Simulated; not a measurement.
# Rb2Ti: one candidate of a structure search, part 3 of 3

Where does this trial cell of Rb2Ti go when cell and atoms are let free?

DFT PBE, scalar-relativistic, plane waves, PAW. The steps go on from the part before.

**8. Changed: occupations.method cold, occupations.width 0.025**

The input, input.yaml:

```yaml
crystal:
  lattice:
    - [6.8147149055, 0.0, 0.0]
    - [-3.4073574528, 5.9017162277, 0.0]
    - [0.0, 0.0, 3.6471319385]
  atoms:
    - { symbol: Rb, position: [0.6666666667, 0.3333333333, 0.6446543779] }
    - { symbol: Rb, position: [0.3333333333, 0.6666666667, 0.3553456221] }
    - { symbol: Ti, position: [0.0, 0.0, 0.0], spin: 2.61 }
basis:
  ecutwfc: 420
kpoints:
  mp_grid: { grid: [12, 12, 12] }
hamiltonian:
  xc: pbe
scf:
  occupations: { method: cold, width: 0.025 }
output:
  forces: true
  eigenvalues: true
  stress: true
magnetization:
  spin_polarized: true
```

Command:

```console
dft run input.yaml --threads 1 --pin off --max-ram 2560MiB --backend cpu --events-out ev --progress --plain --runs-dir out
```

Output:

```text
Warning: where an SCF of this run starts from atoms to list the orders of its open shells, Ti (site 2, from 0) starts with 2.00 μB on its 3d shell, in the place of the 2.61 μB that the deck gives it: its open shells can hold no more by Hund's first rule. To start from spheres of the given moment, type scf.initial_density.shell_occupations: []
Warning: RAYON_NUM_THREADS=1 ignored (pool sized by the plan → 1); use --threads N
Engine: dft, x86_64-unknown-linux-gnu
Pseudopotentials: kind: paw
Pseudopotential: Rb, paw, valence charge 9, recommended cutoff 420 eV (normal), Rb.paw
Pseudopotential: Ti, paw, valence charge 12, recommended cutoff 420 eV (normal), Ti.paw
Functional definition: PBE
  parameter kappa = 0.804
  parameter beta = 0.06672455060314922
  exchange = pbe_x(kappa = kappa, mu = beta*pi^2/3)
  correlation = pbe_c(beta = beta)
Crystal: 3 atoms, lattice volume = 146.682 Å³
Basis set: ecut = 420 eV, 2869 PW (Γ), exchange–correlation on 96×96×50 points (8 copies of the dense FFT grid, shifted against one another)
Bands: 21, of which v1, the nominal top of the filled ones, is band 15 counted from 1 (14 counted from 0)
Symmetry: 12 space group operations
Space group: P-3m1 (ITA 164), of the structure as read, at distance tolerance 5.3e-5 Å
Magnetic group: BNS 164.85 (UNI 1315), of the structure as read, at distance tolerance 5.3e-5 Å
k-points: 193 of 1728
Non-local potential: Rb, projectors of the file, l = 0: 3, l = 1: 2, l = 2: 2
Non-local potential: Ti, projectors of the file, l = 0: 3, l = 1: 2, l = 2: 3, l = 3: 1
PAW form: soft (Blöchl's): semilocal exchange-correlation on the pseudo side does not see the compensation charge
PAW one-centre angular grid: Rb, 110 points (default); XC on 64 Gauss nodes
PAW one-centre angular grid: Ti, 590 points (default); XC on 64 Gauss nodes
Initial density: superposition of atomic densities (chi_scale 0.1, normalization cell, long waves kept (reshape's long-wave potential 0.00 eV rms))
Starting moments: Σ|m| = 2.61 μB on 1 of 3 sites
Initial wavefunctions: pseudopotential atomic-orbital guess
Functional: x = pbe(κ = 0.804, μ = 0.2195149727645171), c = pbe(β = 0.06672455060314922)
iter 1 solved again at ethr=9.42e-4 eV; its pass at ethr=3.10e-3 eV (dr2=2.83e-1 eV) is discarded
SCF iter   1: F=—  HF=-9030.898545 eV  |F-HF|=—  |Δ(HF+E_count)|=         —  Δρ=8.98e-3 (↑8.98e-3 ↓3.61e-3)  dr2=2.90e-1  dr2_m=2.14e-2  M=2.450 μB ∫|m|=2.450 μB  β_m=0.30  ethr=9.42e-4  ⟨swp⟩=1.0  Hψ=54977  notcnv=0
Mixer restart at iter 1: flushing history
preconditioner: auto → Kerker (q_TF=auto, 2.094 Å⁻¹)  [metal: Δε(μ)=0.002 eV  Ē_g=1.997 eV  σ=0.025 eV  W_gap=0.04  n_scr=26 (ndim 8)  ℏωp=7.5 eV  f_vac=0.000  D(μ)=12.18/eV (n_scr^D=142)]
spin=Collinear: Kerker preconditioning applied to the charge; magnetization (m = ρ↑ − ρ↓) channel mixes plain (no charge-response kernel on spin).
SCF iter   2: F=—  HF=-9030.847225 eV  |F-HF|=—  |Δ(HF+E_count)|=   5.13e-2  Δρ=5.19e-3 (↑5.19e-3 ↓3.66e-3)  dr2=4.04e-2  dr2_m=1.78e-2  M=2.736 μB ∫|m|=2.736 μB  β_m=0.34  ethr=9.42e-4  ⟨swp⟩=2.1  Hψ=11091  notcnv=0  defer=2
SCF iter   3: F=—  HF=-9030.971663 eV  |F-HF|=—  |Δ(HF+E_count)|=         —  Δρ=1.06e-2 (↑1.06e-2 ↓2.60e-3)  dr2=8.81e-2  dr2_m=3.93e-2  M=2.733 μB ∫|m|=2.733 μB  β_m=1.00  ethr=1.35e-4  ⟨swp⟩=2.0  Hψ=10511  notcnv=0  defer=13
Mixer restart at iter 3: flushing history
SCF iter   4: F=—  HF=-9031.002773 eV  |F-HF|=—  |Δ(HF+E_count)|=   3.11e-2  Δρ=1.38e-2 (↑1.38e-2 ↓2.19e-3)  dr2=4.48e-1  dr2_m=7.61e-2  M=3.207 μB ∫|m|=3.207 μB  β_m=0.34  ethr=1.67e-4  ⟨swp⟩=3.1  Hψ=18447  notcnv=0  defer=16
SCF iter   5: F=—  HF=-9031.059524 eV  |F-HF|=—  |Δ(HF+E_count)|=   5.68e-2  Δρ=5.63e-3 (↑5.63e-3 ↓1.40e-3)  dr2=1.16e-1  dr2_m=1.34e-2  M=3.199 μB ∫|m|=3.199 μB  β_m=0.45  ethr=1.67e-4  ⟨swp⟩=3.1  Hψ=19904  notcnv=0  defer=24
SCF iter   6: F=—  HF=-9031.074447 eV  |F-HF|=—  |Δ(HF+E_count)|=   1.49e-2  Δρ=1.75e-3 (↑1.75e-3 ↓8.21e-4)  dr2=2.26e-2  dr2_m=9.27e-4  M=3.228 μB ∫|m|=3.228 μB  β_m=0.72  ethr=1.67e-4  ⟨swp⟩=3.0  Hψ=13789  notcnv=0  defer=77
SCF iter   7: F=—  HF=-9031.071406 eV  |F-HF|=—  |Δ(HF+E_count)|=   3.04e-3  Δρ=1.58e-3 (↑1.58e-3 ↓3.21e-4)  dr2=4.99e-3  dr2_m=9.43e-4  M=3.272 μB ∫|m|=3.272 μB  β_m=0.86  ethr=7.53e-5  ⟨swp⟩=3.0  Hψ=13715  notcnv=0  defer=184
SCF iter   8: F=—  HF=-9031.073311 eV  |F-HF|=—  |Δ(HF+E_count)|=   1.91e-3  Δρ=4.47e-4 (↑4.47e-4 ↓1.33e-4)  dr2=7.10e-4  dr2_m=7.36e-5  M=3.278 μB ∫|m|=3.278 μB  β_m=0.93  ethr=1.66e-5  ⟨swp⟩=2.4  Hψ=17325  notcnv=0  defer=281
SCF iter   9: F=—  HF=-9031.073359 eV  |F-HF|=—  |Δ(HF+E_count)|=   4.81e-5  Δρ=9.86e-5 (↑9.86e-5 ↓4.75e-5)  dr2=3.24e-5  dr2_m=3.24e-6  M=3.277 μB ∫|m|=3.277 μB  β_m=0.97  ethr=2.37e-6  ⟨swp⟩=1.9  Hψ=9641  notcnv=0  defer=282
SCF iter  10: F=—  HF=-9031.072551 eV  |F-HF|=—  |Δ(HF+E_count)|=         —  Δρ=5.37e-5 (↑5.37e-5 ↓1.73e-5)  dr2=7.31e-6  dr2_m=1.21e-6  M=3.272 μB ∫|m|=3.272 μB  β_m=0.97  ethr=1.08e-7  ⟨swp⟩=2.5  Hψ=10480  notcnv=0  defer=282
Mixer restart at iter 10: flushing history
iteration 10: the input's own smearing fills from here on; a Gaussian of 0.025 eV has filled iterations ahead of it
SCF iter  11: F=—  HF=-9031.072557 eV  |F-HF|=—  |Δ(HF+E_count)|=   5.82e-6  S|Δr|=    0.00e0  Δρ=1.38e-4 (↑1.38e-4 ↓1.15e-5)  dr2=4.40e-5  dr2_m=6.66e-6  M=3.274 μB ∫|m|=3.274 μB  β_m=0.97  ethr=2.44e-8  ⟨swp⟩=2.1  Hψ=13313  notcnv=0  defer=282
SCF iter  12: F=—  HF=-9031.072554 eV  |F-HF|=—  |Δ(HF+E_count)|=   3.16e-6  S|Δr|=    0.00e0  Δρ=2.18e-5 (↑2.18e-5 ↓6.93e-6)  dr2=1.70e-6  dr2_m=1.73e-7  M=3.271 μB ∫|m|=3.271 μB  β_m=0.95  ethr=2.44e-8  ⟨swp⟩=2.0  Hψ=13376  notcnv=0  defer=282
SCF iter  13: F=—  HF=-9031.072554 eV  |F-HF|=—  |Δ(HF+E_count)|=   3.43e-7  S|Δr|=    0.00e0  Δρ=6.68e-6 (↑6.68e-6 ↓2.60e-6)  dr2=6.47e-8  dr2_m=1.56e-8  M=3.271 μB ∫|m|=3.271 μB  β_m=0.92  ethr=3.33e-10  ⟨swp⟩=5.7  Hψ=33508  notcnv=0
SCF iter  14: F=—  HF=-9031.072554 eV  |F-HF|=—  |Δ(HF+E_count)|=   9.34e-8  S|Δr|=    0.00e0  Δρ=4.26e-6 (↑4.26e-6 ↓1.26e-6)  dr2=6.73e-8  dr2_m=7.17e-9  M=3.271 μB ∫|m|=3.271 μB  β_m=0.96  ethr=2.16e-10  ⟨swp⟩=4.5  Hψ=26483  notcnv=0
SCF iter  15: F=-9031.072554 eV  HF=-9031.072554 eV  |F-HF|=1.59e-8  |Δ(HF+E_count)|=   1.81e-8  S|Δr|=    0.00e0  Δρ=2.57e-6 (↑2.57e-6 ↓4.64e-7)  dr2=1.93e-8  dr2_m=2.01e-9  M=3.270 μB ∫|m|=3.270 μB  ethr=2.16e-10  ⟨swp⟩=4.3  Hψ=24472  notcnv=0
SCF 1 converged in 15 iterations: F = -9031.072554 eV  dr2 = 1.93e-8
Initial density: read from a saved state, or passed on in memory by an earlier SCF of this step, an earlier step, the calling program or the single point that the run made first
Starting moments: Σ|m| = 2.61 μB on 1 of 3 sites; this step starts from the density that it was given
Initial wavefunctions: those read from a saved state, or passed on in memory by an earlier step or the calling program
iter 1 solved again at ethr=1.25e-9 eV; its pass at ethr=3.10e-3 eV (dr2=3.76e-7 eV) is discarded
SCF iter   1: F=—  HF=-9031.073032 eV  |F-HF|=—  |Δ(HF+E_count)|=         —  Δρ=1.48e-5 (↑1.48e-5 ↓4.17e-6)  dr2=3.75e-7  dr2_m=7.30e-8  M=3.270 μB ∫|m|=3.270 μB  β_m=0.30  ethr=1.25e-9  ⟨swp⟩=1.0  Hψ=38037  notcnv=0
preconditioner: auto → Kerker (q_TF=auto, 2.094 Å⁻¹)  [metal: Δε(μ)=0.000 eV  Ē_g=2.133 eV  σ=0.019 eV  W_gap=0.01  n_scr=26 (ndim 8)  ℏωp=7.5 eV  f_vac=0.000  D(μ)=5.26/eV (n_scr^D=44)]
spin=Collinear: Kerker preconditioning applied to the charge; magnetization (m = ρ↑ − ρ↓) channel mixes plain (no charge-response kernel on spin).
SCF iter   2: F=-9031.073032 eV  HF=-9031.073032 eV  |F-HF|=8.77e-8  |Δ(HF+E_count)|=   6.05e-8  Δρ=1.07e-5 (↑1.07e-5 ↓3.25e-6)  dr2=8.83e-8  dr2_m=3.78e-8  M=3.270 μB ∫|m|=3.270 μB  ethr=1.25e-9  ⟨swp⟩=2.0  Hψ=13790  notcnv=0
SCF 2 converged in 2 iterations: F = -9031.073032 eV  dr2 = 8.83e-8
Symmetry: 4 space group operations
k-points: 476 of 1728
iter 1 solved again at ethr=2.97e-10 eV; its pass at ethr=3.33e-6 eV (dr2=8.90e-8 eV) is discarded
SCF iter   1: F=—  HF=-9031.073032 eV  |F-HF|=—  |Δ(HF+E_count)|=         —  Δρ=1.08e-5 (↑1.08e-5 ↓3.26e-6)  dr2=8.90e-8  dr2_m=3.83e-8  M=3.270 μB ∫|m|=3.270 μB  ethr=2.97e-10  ⟨swp⟩=1.0  Hψ=118510  notcnv=0
preconditioner: auto → Kerker (q_TF=auto, 2.094 Å⁻¹)  [metal: Δε(μ)=0.001 eV  Ē_g=2.133 eV  σ=0.019 eV  W_gap=0.02  n_scr=26 (ndim 8)  ℏωp=7.5 eV  f_vac=0.000  D(μ)=5.26/eV (n_scr^D=44)]
spin=Collinear: Kerker preconditioning applied to the charge; magnetization (m = ρ↑ − ρ↓) channel mixes plain (no charge-response kernel on spin).
SCF iter   2: F=-9031.073032 eV  HF=-9031.073032 eV  |F-HF|=2.54e-8  |Δ(HF+E_count)|=   1.54e-7  Δρ=5.32e-6 (↑5.32e-6 ↓1.10e-6)  dr2=6.11e-8  dr2_m=1.09e-8  M=3.270 μB ∫|m|=3.270 μB  ethr=2.97e-10  ⟨swp⟩=1.0  Hψ=98430  notcnv=0
SCF 3 converged in 2 iterations: F = -9031.073032 eV  dr2 = 6.11e-8
this state was not tested for a lower state beside it, because cold or Methfessel-Paxton smearing, or corrected tetrahedra, fill the levels in a way that the test cannot read (fill_not_monotonic; see scf.lower_state_search)
SCF converged after 15 iterations
Magnetization: 3.2704 μB (16.6352 up, 13.3648 down)
Absolute magnetization: 3.2704 μB (∫|ρ↑−ρ↓|, with the PAW one-centre terms)
Spin contamination: 0.0204 ħ² per cell (⟨S²⟩ above its minimum at these occupations)
Per-site moments (μB) at R_I (Å): [(0.048446957767131094, 1.50444192463125), (0.04844695776713108, 1.50444192463125), (2.3471352548144657, 1.50444192463125)]
Free energy (F): -9031.072554 eV
Harris-Foulkes:  -9031.072554 eV  (|F-HF|=1.59e-8)
Internal energy: -9031.072503 eV  (E = F + TS)
E sigma→0 (E₀):  -9031.072537 eV
Entropy (-TS):   -0.000051 eV (-0.017 meV/atom)
Fermi energy:    4.518624 eV
--- Per-component energies (eV) ---
  E_band       = -447.676597
  E_kinetic    = 652.241300
  E_local      = -2554.002280  (includes V_loc(G=0)·N_el)
  E_nonlocal   = 361.169314
  E_hartree    = 865.382970
  E_xc         = -354.010314
  E_vxc        = -389.603258  (∫ρ·V_xc dr)
  E_paw        = -6286.073010  (= ΣΔE_a)
  E_vpaw       = -248.252822  (= ΣTr[D̂ρ^β])
  E_aug_tail   = 0.000123  (compensation charges beyond the density's cutoff)
  E_ewald      = -1715.780607
  E_smearing   = -0.000051  (= −TS)
  E_closure    = -0.000000  (closes the sum)
  Σ components = -9031.072554   (vs F -9031.072554, Δ=0.00e0)
--- Forces (eV/Å), atoms counted from 1 ---
  atom   1  Rb     0.00000000     0.00000000     0.00019377
  atom   2  Rb     0.00000000    -0.00000000    -0.00019377
  atom   3  Ti     0.00000000     0.00000000     0.00000000
  max |Σ_I F_I| component: 2.31e-17 eV/Å
--- Stress (GPa, compression-positive) ---
       -0.015210       0.000000       0.000000
        0.000000      -0.015210      -0.000000
        0.000000      -0.000000       0.157020
  P = ⅓ Tr σ = 0.0422 GPa (0.422 kbar)
--- Band table (eV; the first three rows and the last of 386) ---
  k-point 0 ↑: bands = ["-53.2089", "-29.5176", "-29.5176", "-29.4498", "-24.0897", "-24.0521", "-8.3017", "-8.3017", "-8.0431", "-8.0431", "-7.8397", "-7.8246", "1.1052", "3.7448", "4.2875", "4.2875", "4.7545", "4.7545", "5.3140", "5.3140", "6.2456"]
  k-point 1 ↑: bands = ["-53.2087", "-29.5174", "-29.5174", "-29.4520", "-24.0845", "-24.0475", "-8.2914", "-8.2914", "-8.0376", "-8.0376", "-7.9045", "-7.8833", "1.2050", "3.8134", "4.2809", "4.2809", "4.7055", "4.7055", "5.4021", "5.4021", "6.3681"]
  k-point 2 ↑: bands = ["-53.2084", "-29.5169", "-29.5169", "-29.4579", "-24.0700", "-24.0348", "-8.2631", "-8.2631", "-8.0745", "-8.0408", "-8.0229", "-8.0229", "1.4948", "3.9952", "4.2511", "4.2511", "4.6274", "4.6274", "5.6017", "5.6017", "6.7124"]
  k-point 192 ↓: bands = ["-51.3645", "-27.6711", "-27.6711", "-27.6487", "-23.9724", "-23.9724", "-8.6585", "-8.6585", "-8.1385", "-8.0195", "-8.0195", "-7.9193", "4.7247", "5.2065", "5.2065", "5.6140", "6.0356", "6.0356", "6.2950", "6.2950", "7.5686"]
```

It took 5 min on 1 thread of Intel Xeon at 2.70GHz, shared host; peak memory 2 GiB.

```tsv
run	ending	energy change	pressure (GPa)	gap (eV)	abs. moment (μB)	force (eV/Å)	cycles	time
step 7	converged	0	0.0	0.00	3.32	0.00	-	4.3 min
variant	converged	-0.7 meV/atom (σ→0)	0.0	0.00	3.27	0.00	15	5 min
```

Changing the smearing moves the energy by -0.7 meV/atom (σ→0 values), and the absolute moment goes from 3.32 to 3.27 μB.

**9. Results**

This closing draws on all 3 parts. Changes of volume or cell count from the first structure of part 1.

| quantity | value |
| --- | --- |
| symmetry at the end (tolerance 0.05 Å) | space group P-3m1 (No. 164) |
| conventional cell | a = 6.815 Å, b = 6.815 Å, c = 3.647 Å, α = 90.00°, β = 90.00°, γ = 120.00° |
| volume | 48.89 Å³/atom |
| energy over the elements | +1.10 eV/atom |
| gap on the mesh | none (metal) |
| total moment | 3.32 μB/cell |

In words: The space group P-3m1 (No. 164) is kept, and the volume per atom shrinks by 22.5 % from the first guess. The formation energy is positive, so the separate elements lie lower. No finished test with a distortion of lower symmetry is shown, so the end may be a saddle point. Other magnetic orders were not searched.
